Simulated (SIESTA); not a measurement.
This SIESTA 5.4.2 run on Th needs a look.

Contents of Th.fdf:

```
SystemName                      Thorium
SystemLabel                     Th
NumberOfSpecies                 1
NumberOfAtoms                   1
%block ChemicalSpeciesLabel
  1  90 Th
%endblock ChemicalSpeciesLabel

LatticeConstant                 1.0 Ang
%block LatticeVectors
    -2.1273720000     2.1026350000     2.1031570000
     2.0579100000    -2.0659350000     1.9969940000
     2.0665800000     2.0051420000    -2.0664570000
%endblock LatticeVectors
AtomicCoordinatesFormat         Fractional
%block AtomicCoordinatesAndAtomicSpecies
    -0.0053190000     0.0000570000    -0.0027770000  1  Th
%endblock AtomicCoordinatesAndAtomicSpecies

%block kgrid.MonkhorstPack
    7   0   0  0.0
    0   7   0  0.0
    0   0   7  0.0
%endblock kgrid.MonkhorstPack
XC.Functional                   GGA
XC.Authors                      PBEJsJrLO
PAO.BasisSize                   TZP
PAO.EnergyShift                 0.2 Ry
Mesh.Cutoff                     800 Ry
Spin                            spin-orbit
%block DM.InitSpin
    1   0.500    90.00     0.00
%endblock DM.InitSpin
WriteOrbMom                     true
OccupationFunction              FD
ElectronicTemperature           0.05 eV
MaxSCFIterations                50
SCF.MustConverge                false
SCF.Mixer.Method                Pulay
SCF.Mixer.Weight                0.1
SCF.Mixer.History               10
SCF.DM.Tolerance                5.0e-05
SCF.H.Tolerance                 1.0e-03 eV
WriteForces                     true
Charge.Mulliken                 end
SaveRho                         true
SaveElectrostaticPotential      true
SaveTotalPotential              true
SaveDeltaRho                    true
%block PAO.Basis
  Th 6 0.300
  n=6 0 2
    4.049 0.000
  n=7 0 3
    9.391 0.000 0.000
  n=6 1 2
    4.997 0.000
  n=7 1 1
    9.391
  n=5 2 2
    2.782 0.000
  n=6 2 3
    9.500 0.000 0.000
%endblock PAO.Basis
```

Potentials or basis: unnamed-code NC actinides (PBE files, fully relativistic), TZP (energy shift 0.003 Ry; two zetas on semicore shells).

Command:

```bash
$ siesta Th.fdf > Th.out 2>&1
```

Th.out:

```text
[... set-up lines left out ...]
redata: Recompute H after scf cycle                 =   F
redata: Mix DM in first SCF step                    =   T
redata: Write Pulay info on disk                    =   F
redata: New DM Occupancy tolerance                  = 0.000000000001
redata: No kicks to SCF
redata: DM Mixing Weight for Kicks                  =     0.5000
redata: Require Harris convergence for SCF          =   F
redata: Harris energy tolerance for SCF             =     0.000100 eV
redata: Require DM convergence for SCF              =   T
redata: DM tolerance for SCF                        =     0.000050
redata: Require EDM convergence for SCF             =   F
redata: EDM tolerance for SCF                       =     0.001000 eV
redata: Require H convergence for SCF               =   T
redata: Hamiltonian tolerance for SCF               =     0.001000 eV
redata: Require (free) Energy convergence for SCF   =   F
redata: (free) Energy tolerance for SCF             =     0.000100 eV
redata: Using DFT-D3 dispersion                     =   F
redata: Using Saved Data (generic)                  =   F
[... 96 lines left out ...]
siesta: EbV     =         0.000000
siesta: eta*DQ  =         0.000000
siesta: Emadel  =         0.000000
siesta: Emeta   =         0.000000
siesta: Emolmec =         0.000000
siesta: Ekinion =         0.000000
siesta: Eharris =     -4694.997800
siesta: Etot    =     -4721.497362
siesta: FreeEng =     -4721.508561

        iscf     Eharris(eV)        E_KS(eV)     FreeEng(eV)     dDmax    Ef(eV) dHmax(eV)
   scf:    1    -4694.997800    -4721.497362    -4721.508561  4.328741-10.084804  0.119948
     spin moment: {S} , |S| = {    0.24427   -0.00009   -0.00006 }     0.24427
   scf:    2    -4721.502544    -4721.499044    -4721.510112  0.003027-10.088287  0.106565
     spin moment: {S} , |S| = {    0.23181   -0.00018   -0.00015 }     0.23181
   scf:    3    -4721.539793    -4721.508558    -4721.519131  0.033346-10.124432  0.035766
     spin moment: {S} , |S| = {    0.09535   -0.00047   -0.00049 }     0.09535
   scf:    4    -4721.504365    -4721.509409    -4721.520103  0.007676-10.123118  0.026364
     spin moment: {S} , |S| = {    0.07766   -0.00053   -0.00056 }     0.07766
   scf:    5    -4721.513079    -4721.510118    -4721.520932  0.015663-10.128915  0.011970
     spin moment: {S} , |S| = {    0.02717   -0.00040   -0.00043 }     0.02718
   scf:    6    -4721.510066    -4721.510212    -4721.521023  0.003307-10.128841  0.009492
     spin moment: {S} , |S| = {    0.01828   -0.00035   -0.00037 }     0.01829
   scf:    7    -4721.509277    -4721.510326    -4721.521107  0.008746-10.127702  0.002990
     spin moment: {S} , |S| = {    0.00210   -0.00022   -0.00024 }     0.00213
   scf:    8    -4721.510482    -4721.510325    -4721.521113  0.004973-10.127543  0.000517
```

Task: What happened, and what is wrong with the input?

Result: The calculation hadn't finished when its time ran out. The input holds a flaw that was put in on purpose: energy shift far too large (PAO.EnergyShift = 0.2 Ry).

Time and hardware: the SIESTA run behind this was stopped at its time limit after 4 min of wall time on one thread of Arm Neoverse V2. The host was shared, so the time is rough.
